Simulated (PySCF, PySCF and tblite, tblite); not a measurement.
# C4H14Si2: telling isomers apart by computed NMR, part 2 of 4

PySCF and tblite. Atoms count from 0. Earlier steps stand in the parts before.

## 6. GFN2-xTB relaxation, isomer B, conformer 1

The job: settings as JSON, then the geometry in Å.

```
{"job": {"xc": "GFN2-xTB", "basis": "xTB", "kind": "relax"}, "charge": 0, "multiplicity": 1}
C     -1.424700     0.038700    -1.515600
C     -0.791100    -0.446600    -0.213400
Si    -1.604100     0.341300     1.337800
C      0.780500    -0.404600    -0.294400
C      1.425500    -1.284200     0.819800
Si     1.615100     1.309400    -0.408200
H     -2.507400    -0.172800    -1.530300
H     -0.985400    -0.458000    -2.376800
H     -1.314800     1.118800    -1.652000
H     -1.066600    -1.513500    -0.119200
H     -3.072000     0.053400     1.309100
H     -1.411600     1.811100     1.306200
H     -1.025700    -0.219300     2.582000
H      1.054500    -0.896400    -1.238700
H      0.974600    -2.273000     0.833900
H      2.497000    -1.411800     0.640600
H      1.321200    -0.836900     1.811900
H      3.072300     1.123800    -0.646900
H      1.424200     2.050400     0.873300
H      1.033400     2.081000    -1.522100
```

Standard output:

```text
step      E/eV     max force
  0    -521.07220    0.733
  1    -521.10480    0.395
  2    -521.12385    0.323
  3    -521.13677    0.320
  4    -521.14807    0.231
  5    -521.15396    0.157
  6    -521.15809    0.139
  7    -521.16159    0.167
  8    -521.16404    0.112
  9    -521.16569    0.074
 10    -521.16704    0.081
 11    -521.16833    0.116
 12    -521.16966    0.117
 13    -521.17095    0.103
 14    -521.17211    0.089
 15    -521.17306    0.085
 16    -521.17373    0.054
 17    -521.17414    0.040
 18    -521.17414    0.040
 19    -521.17430    0.032
 20    -521.17470    0.039
 21    -521.17487    0.051
 22    -521.17539    0.057
 23    -521.17569    0.036
 24    -521.17591    0.032
 25    -521.17606    0.030
 26    -521.17624    0.033
 27    -521.17638    0.025
 28    -521.17648    0.021
 29    -521.17656    0.024
 30    -521.17667    0.030
 31    -521.17680    0.036
 32    -521.17691    0.027
 33    -521.17698    0.016
 34    -521.17704    0.018
 35    -521.17710    0.019
 36    -521.17716    0.017
 37    -521.17719    0.009
 38    -521.17720    0.008
 39    -521.17721    0.006
 40    -521.17722    0.006
 41    -521.17723    0.005
 42    -521.17723    0.005
 43    -521.17724    0.004
```

Relaxing gained 0.105 eV and moved the atoms by 0.06 Å on average (rms).

**GFN2-xTB relaxation, isomer B, conformer 2**

The job: settings as JSON, then the geometry in Å.

```
{"job": {"xc": "GFN2-xTB", "basis": "xTB", "kind": "relax"}, "charge": 0, "multiplicity": 1}
C      0.970000    -0.122500    -1.515900
C      0.738200     0.403300    -0.091700
Si     2.176000    -0.164300     1.101300
C     -0.689000     0.096200     0.477100
C     -1.133600    -1.371000     0.276500
Si    -2.038400     1.335400    -0.122700
H      0.177900     0.237200    -2.195200
H      0.986100    -1.209600    -1.552600
H      1.923200     0.232000    -1.915200
H      0.866500     1.488600    -0.109400
H      1.952900     0.448200     2.433100
H      3.463900     0.286800     0.543800
H      2.152300    -1.639300     1.225900
H     -0.667400     0.259200     1.568200
H     -2.075300    -1.564300     0.798700
H     -1.304600    -1.592500    -0.777600
H     -0.387400    -2.071300     0.655300
H     -3.317400     1.038400     0.567900
H     -2.209500     1.201800    -1.582000
H     -1.589700     2.718400     0.211400
```

Standard output:

```text
step      E/eV     max force
  0    -521.07910    0.764
  1    -521.10569    0.344
  2    -521.13143    0.370
  3    -521.14360    0.425
  4    -521.15358    0.200
  5    -521.15783    0.152
  6    -521.16186    0.148
  7    -521.16439    0.134
  8    -521.16585    0.077
  9    -521.16686    0.074
 10    -521.16792    0.072
 11    -521.16892    0.081
 12    -521.16976    0.073
 13    -521.17054    0.070
 14    -521.17148    0.084
 15    -521.17253    0.085
 16    -521.17328    0.057
 17    -521.17361    0.032
 18    -521.17361    0.032
 19    -521.17373    0.030
 20    -521.17434    0.046
 21    -521.17455    0.049
 22    -521.17509    0.046
 23    -521.17539    0.046
 24    -521.17573    0.038
 25    -521.17601    0.036
 26    -521.17629    0.029
 27    -521.17651    0.040
 28    -521.17674    0.043
 29    -521.17703    0.039
 30    -521.17745    0.043
 31    -521.17790    0.045
 32    -521.17829    0.053
 33    -521.17863    0.053
 34    -521.17903    0.050
 35    -521.17958    0.062
 36    -521.18024    0.061
 37    -521.18082    0.053
 38    -521.18120    0.045
 39    -521.18143    0.030
 40    -521.18157    0.025
 41    -521.18168    0.023
 42    -521.18182    0.032
 43    -521.18203    0.040
 44    -521.18232    0.055
 45    -521.18262    0.047
 46    -521.18282    0.028
 47    -521.18297    0.025
 48    -521.18312    0.028
 49    -521.18332    0.036
 50    -521.18354    0.032
 51    -521.18378    0.040
 52    -521.18406    0.046
 53    -521.18439    0.043
 54    -521.18467    0.037
 55    -521.18485    0.028
 56    -521.18497    0.023
 57    -521.18510    0.034
 58    -521.18525    0.038
 59    -521.18539    0.026
 60    -521.18550    0.031
 61    -521.18561    0.029
 62    -521.18575    0.039
 63    -521.18594    0.042
 64    -521.18617    0.032
 65    -521.18645    0.039
 66    -521.18680    0.043
 67    -521.18724    0.067
 68    -521.18772    0.068
 69    -521.18817    0.048
 70    -521.18859    0.050
 71    -521.18901    0.050
 72    -521.18941    0.052
 73    -521.18975    0.043
 74    -521.19004    0.042
 75    -521.19034    0.045
 76    -521.19067    0.051
 77    -521.19079    0.063
 78    -521.19120    0.046
 79    -521.19142    0.030
 80    -521.19182    0.046
 81    -521.19214    0.059
 82    -521.19258    0.063
 83    -521.19306    0.050
 84    -521.19350    0.052
 85    -521.19393    0.083
 86    -521.19433    0.076
 87    -521.19484    0.056
 88    -521.19525    0.051
 89    -521.19566    0.051
 90    -521.19597    0.061
 91    -521.19643    0.053
 92    -521.19690    0.052
 93    -521.19750    0.059
 94    -521.19805    0.045
 95    -521.19833    0.026
 96    -521.19848    0.021
 97    -521.19854    0.018
 98    -521.19862    0.016
 99    -521.19872    0.019
100    -521.19883    0.020
101    -521.19890    0.015
102    -521.19895    0.013
103    -521.19900    0.013
104    -521.19906    0.016
105    -521.19916    0.023
106    -521.19929    0.033
107    -521.19945    0.041
108    -521.19964    0.039
109    -521.19991    0.035
110    -521.20026    0.047
111    -521.20063    0.049
112    -521.20089    0.032
113    -521.20101    0.021
114    -521.20108    0.021
115    -521.20117    0.025
116    -521.20125    0.021
117    -521.20130    0.014
118    -521.20132    0.011
119    -521.20133    0.008
120    -521.20135    0.010
121    -521.20135    0.007
122    -521.20136    0.005
123    -521.20136    0.003
```

Relaxing gained 0.122 eV and moved the atoms by 0.40 Å on average (rms).

## 7. GFN2-xTB relaxation, isomer B, conformer 3

The job: settings as JSON, then the geometry in Å.

```
{"job": {"xc": "GFN2-xTB", "basis": "xTB", "kind": "relax"}, "charge": 0, "multiplicity": 1}
C      1.108100     1.627900     0.501000
C      0.716100     0.155000     0.274800
Si     2.081700    -0.695400    -0.841000
C     -0.752400    -0.025200    -0.254900
C     -1.750800     0.945700     0.413100
Si    -1.438100    -1.852900    -0.060500
H      0.490800     2.086900     1.286700
H      0.974200     2.220200    -0.411500
H      2.148800     1.733700     0.819600
H      0.812000    -0.351700     1.261700
H      1.889900    -2.165500    -0.824500
H      3.415200    -0.361400    -0.313700
H      1.922900    -0.175600    -2.219200
H     -0.765900     0.162400    -1.329600
H     -1.518700     1.992800     0.145500
H     -2.777700     0.766700     0.074600
H     -1.741500     0.860200     1.501200
H     -2.857700    -1.885900    -0.478900
H     -1.315300    -2.259800     1.369800
H     -0.646900    -2.767300    -0.917200
```

Standard output:

```text
step      E/eV     max force
  0    -520.97319    0.849
  1    -521.01408    0.464
  2    -521.04744    0.362
  3    -521.06348    0.388
  4    -521.07581    0.207
  5    -521.08127    0.210
  6    -521.08695    0.218
  7    -521.09134    0.144
  8    -521.09411    0.089
  9    -521.09587    0.085
 10    -521.09768    0.097
 11    -521.09937    0.117
 12    -521.10058    0.077
 13    -521.10137    0.062
 14    -521.10211    0.070
 15    -521.10303    0.108
 16    -521.10384    0.091
 17    -521.10421    0.039
 18    -521.10421    0.039
 19    -521.10432    0.029
 20    -521.10454    0.034
 21    -521.10464    0.042
 22    -521.10486    0.033
 23    -521.10500    0.029
 24    -521.10515    0.025
 25    -521.10530    0.040
 26    -521.10547    0.042
 27    -521.10559    0.026
 28    -521.10568    0.021
 29    -521.10577    0.021
 30    -521.10589    0.035
 31    -521.10609    0.041
 32    -521.10632    0.037
 33    -521.10653    0.032
 34    -521.10669    0.029
 35    -521.10684    0.036
 36    -521.10705    0.040
 37    -521.10734    0.050
 38    -521.10767    0.044
 39    -521.10793    0.034
 40    -521.10810    0.034
 41    -521.10823    0.030
 42    -521.10838    0.033
 43    -521.10853    0.033
 44    -521.10868    0.028
 45    -521.10884    0.028
 46    -521.10903    0.032
 47    -521.10927    0.041
 48    -521.10954    0.048
 49    -521.10980    0.035
 50    -521.10999    0.030
 51    -521.11014    0.027
 52    -521.11027    0.026
 53    -521.11040    0.027
 54    -521.11054    0.025
 55    -521.11071    0.026
 56    -521.11088    0.031
 57    -521.11106    0.027
 58    -521.11121    0.029
 59    -521.11134    0.028
 60    -521.11149    0.030
 61    -521.11169    0.038
 62    -521.11198    0.041
 63    -521.11232    0.038
 64    -521.11265    0.035
 65    -521.11291    0.033
 66    -521.11312    0.028
 67    -521.11330    0.027
 68    -521.11348    0.031
 69    -521.11366    0.027
 70    -521.11383    0.028
 71    -521.11397    0.029
 72    -521.11411    0.026
 73    -521.11423    0.027
 74    -521.11433    0.021
 75    -521.11440    0.023
 76    -521.11449    0.022
 77    -521.11460    0.028
 78    -521.11476    0.033
 79    -521.11492    0.030
 80    -521.11504    0.024
 81    -521.11515    0.021
 82    -521.11530    0.032
 83    -521.11553    0.044
 84    -521.11584    0.040
 85    -521.11612    0.038
 86    -521.11635    0.042
 87    -521.11655    0.042
 88    -521.11674    0.030
 89    -521.11692    0.022
 90    -521.11700    0.024
 91    -521.11708    0.028
 92    -521.11718    0.024
 93    -521.11730    0.021
 94    -521.11739    0.020
 95    -521.11748    0.027
 96    -521.11760    0.031
 97    -521.11777    0.038
 98    -521.11795    0.033
 99    -521.11808    0.023
100    -521.11814    0.017
101    -521.11820    0.018
102    -521.11830    0.027
103    -521.11842    0.031
104    -521.11854    0.027
105    -521.11863    0.022
106    -521.11870    0.022
107    -521.11876    0.022
108    -521.11883    0.018
109    -521.11890    0.019
110    -521.11895    0.016
111    -521.11901    0.017
112    -521.11910    0.021
113    -521.11919    0.017
114    -521.11926    0.018
115    -521.11932    0.018
116    -521.11935    0.014
117    -521.11937    0.011
118    -521.11939    0.011
119    -521.11941    0.010
120    -521.11942    0.007
121    -521.11943    0.004
122    -521.11943    0.004
```

Relaxing gained 0.146 eV and moved the atoms by 0.26 Å on average (rms).

## 8. Shieldings, isomer B, conformer 1: PBE0/pcSseg-1

The job: settings as JSON, then the geometry in Å.

```
{"job": {"xc": "PBE0", "basis": "pcSseg-1", "kind": "nmr", "pop": false}, "charge": 0, "multiplicity": 1}
C     -1.414776     0.051661    -1.489126
C     -0.768567    -0.494332    -0.216244
Si    -1.552091     0.345354     1.308774
C      0.764236    -0.445357    -0.313916
C      1.409427    -1.254555     0.810786
Si     1.558075     1.289278    -0.389207
H     -2.487738    -0.131624    -1.483177
H     -0.995351    -0.428502    -2.373875
H     -1.256242     1.123750    -1.580969
H     -1.037675    -1.560060    -0.160592
H     -2.989888     0.056123     1.278632
H     -1.355225     1.794734     1.248144
H     -1.009700    -0.183621     2.561476
H      1.027308    -0.951996    -1.254877
H      0.983827    -2.257373     0.860928
H      2.481268    -1.351227     0.647203
H      1.257314    -0.776106     1.775600
H      2.993807     1.105008    -0.627088
H      1.371009     1.989420     0.882744
H      1.015832     2.090105    -1.488252
```

Standard output:

```text
coarse grid: 16272 points
cycle   1  E = -739.2491720485  dE =  1.427e-01  |g| = 3.939e-01  |ddm| = 3.753e+00
cycle   2  E = -739.2300575030  dE =  1.911e-02  |g| = 4.771e-01  |ddm| = 8.129e-01
cycle   3  E = -739.2907444542  dE = -6.069e-02  |g| = 5.100e-02  |ddm| = 5.076e-01
cycle   4  E = -739.2912823849  dE = -5.379e-04  |g| = 2.392e-02  |ddm| = 7.423e-02
cycle   5  E = -739.2914207446  dE = -1.384e-04  |g| = 3.186e-03  |ddm| = 2.151e-02
cycle   6  E = -739.2914228958  dE = -2.151e-06  |g| = 2.611e-04  |ddm| = 3.297e-03
final grid: 143896 points
cycle   7  E = -739.3273350575  dE = -4.044e-05  |g| = 8.318e-03  |ddm| = 2.942e-02
cycle   8  E = -739.3273233705  dE =  1.169e-05  |g| = 1.055e-02  |ddm| = 1.757e-02
cycle   9  E = -739.3273530940  dE = -2.972e-05  |g| = 8.754e-04  |ddm| = 1.060e-02
cycle  10  E = -739.3273532674  dE = -1.734e-07  |g| = 2.297e-04  |ddm| = 1.022e-03
cycle  11  E = -739.3273532799  dE = -1.247e-08  |g| = 3.114e-05  |ddm| = 1.822e-04
cycle  12  E = -739.3273532801  dE = -2.040e-10  |g| = 5.467e-06  |ddm| = 4.321e-05
converged SCF energy = -739.3273532801

GIAO shielding tensors (ppm)
atom      isotropic    diamagn.    paramagn.     s11        s22        s33       span
  0 C      163.961     247.559     -83.598    146.544    159.663    185.677     39.132
  1 C      160.472     250.527     -90.054    142.800    161.048    177.570     34.769
  2 Si     423.761     881.216    -457.456    396.247    402.395    472.640     76.392
  3 C      160.472     250.522     -90.050    142.809    161.037    177.571     34.761
  4 C      163.958     247.568     -83.609    146.543    159.654    185.678     39.136
  5 Si     423.779     881.217    -457.438    396.207    402.466    472.664     76.457
  6 H       30.274      30.036       0.238     25.310     28.006     37.505     12.194
  7 H       30.438      30.799      -0.361     26.239     27.933     37.143     10.904
  8 H       30.372      31.528      -1.155     26.469     29.306     35.343      8.874
  9 H       30.409      33.488      -3.079     26.404     28.965     35.858      9.454
 10 H       28.141      30.059      -1.917     24.720     25.870     33.834      9.114
 11 H       28.010      30.379      -2.369     24.333     27.228     32.468      8.135
 12 H       27.691      30.282      -2.591     23.508     26.847     32.719      9.211
 13 H       30.409      33.488      -3.079     26.403     28.964     35.859      9.455
 14 H       30.438      30.802      -0.363     26.240     27.933     37.142     10.902
 15 H       30.273      30.036       0.236     25.309     28.004     37.504     12.195
 16 H       30.373      31.532      -1.159     26.472     29.304     35.344      8.872
 17 H       28.141      30.058      -1.917     24.720     25.869     33.834      9.114
 18 H       28.011      30.380      -2.370     24.336     27.226     32.470      8.135
 19 H       27.691      30.282      -2.591     23.507     26.847     32.718      9.211
```

Run time: 25 s. Hardware: 1 thread of Arm Neoverse V2, shared host.

Key values: HOMO -7.93 eV, LUMO 0.56 eV; dipole 0.98 D.

## 9. Shieldings, isomer B, conformer 2: PBE0/pcSseg-1

The job: settings as JSON, then the geometry in Å.

```
{"job": {"xc": "PBE0", "basis": "pcSseg-1", "kind": "nmr", "pop": false}, "charge": 0, "multiplicity": 1}
C      0.894950     0.136197    -1.486279
C      0.742386     0.457831    -0.002044
Si     2.119598    -0.398526     1.013188
C     -0.671447     0.175145     0.529629
C     -1.030065    -1.308345     0.509169
Si    -2.027160     1.205822    -0.342500
H      0.168210     0.687656    -2.082442
H      0.756520    -0.925856    -1.674950
H      1.891113     0.408646    -1.831336
H      0.899935     1.539280     0.107353
H      1.813827    -0.291424     2.441458
H      3.388688     0.277574     0.732676
H      2.257934    -1.808712     0.641993
H     -0.671033     0.487407     1.582564
H     -2.012200    -1.465436     0.952287
H     -1.059087    -1.692547    -0.507830
H     -0.306353    -1.893289     1.076531
H     -3.217501     1.220842     0.511219
H     -2.394757     0.622386    -1.634724
H     -1.548705     2.576025    -0.538999
```

Standard output:

```text
coarse grid: 16272 points
cycle   1  E = -739.2493469146  dE =  1.452e-01  |g| = 3.968e-01  |ddm| = 3.755e+00
cycle   2  E = -739.2272567686  dE =  2.209e-02  |g| = 4.921e-01  |ddm| = 8.333e-01
cycle   3  E = -739.2914106582  dE = -6.415e-02  |g| = 4.993e-02  |ddm| = 5.209e-01
cycle   4  E = -739.2919244112  dE = -5.138e-04  |g| = 2.171e-02  |ddm| = 6.940e-02
cycle   5  E = -739.2920343604  dE = -1.099e-04  |g| = 4.765e-03  |ddm| = 2.126e-02
cycle   6  E = -739.2920395075  dE = -5.147e-06  |g| = 6.491e-04  |ddm| = 5.668e-03
final grid: 143896 points
cycle   7  E = -739.3276799410  dE = -3.600e-05  |g| = 7.951e-03  |ddm| = 2.820e-02
cycle   8  E = -739.3276683806  dE =  1.156e-05  |g| = 1.031e-02  |ddm| = 1.692e-02
cycle   9  E = -739.3276963287  dE = -2.795e-05  |g| = 7.284e-04  |ddm| = 1.013e-02
cycle  10  E = -739.3276964417  dE = -1.130e-07  |g| = 2.351e-04  |ddm| = 8.935e-04
cycle  11  E = -739.3276964548  dE = -1.307e-08  |g| = 3.604e-05  |ddm| = 2.122e-04
cycle  12  E = -739.3276964551  dE = -3.015e-10  |g| = 7.473e-06  |ddm| = 6.230e-05
converged SCF energy = -739.3276964551

GIAO shielding tensors (ppm)
atom      isotropic    diamagn.    paramagn.     s11        s22        s33       span
  0 C      172.311     249.123     -76.811    160.861    168.566    187.506     26.645
  1 C      163.379     250.252     -86.873    152.417    159.244    178.477     26.060
  2 Si     410.804     880.868    -470.065    364.522    395.305    472.583    108.061
  3 C      163.413     250.248     -86.835    152.556    159.212    178.472     25.915
  4 C      172.318     249.088     -76.770    160.863    168.576    187.514     26.651
  5 Si     410.729     880.867    -470.137    364.297    395.326    472.565    108.267
  6 H       30.542      31.613      -1.071     25.002     29.709     36.914     11.913
  7 H       30.556      32.068      -1.512     26.628     29.485     35.554      8.926
  8 H       30.565      30.527       0.038     25.581     28.534     37.580     11.999
  9 H       30.208      33.673      -3.465     26.074     28.696     35.855      9.781
 10 H       27.930      30.101      -2.171     24.388     26.032     33.370      8.982
 11 H       27.892      29.691      -1.798     24.450     25.694     33.533      9.083
 12 H       27.800      30.005      -2.205     24.529     26.497     32.374      7.845
 13 H       30.210      33.672      -3.463     26.084     28.685     35.860      9.776
 14 H       30.564      30.515       0.049     25.586     28.526     37.579     11.994
 15 H       30.555      32.054      -1.499     26.627     29.475     35.563      8.936
 16 H       30.540      31.605      -1.064     25.000     29.709     36.912     11.912
 17 H       27.891      29.689      -1.798     24.449     25.689     33.536      9.087
 18 H       27.799      30.005      -2.205     24.529     26.491     32.378      7.849
 19 H       27.931      30.106      -2.174     24.390     26.041     33.363      8.973
```

It took 25 s on 1 thread of Arm Neoverse V2, shared host.

In short: HOMO -7.62 eV, LUMO 0.62 eV; dipole 0.15 D.

(Part 2 of 4 ends here.)
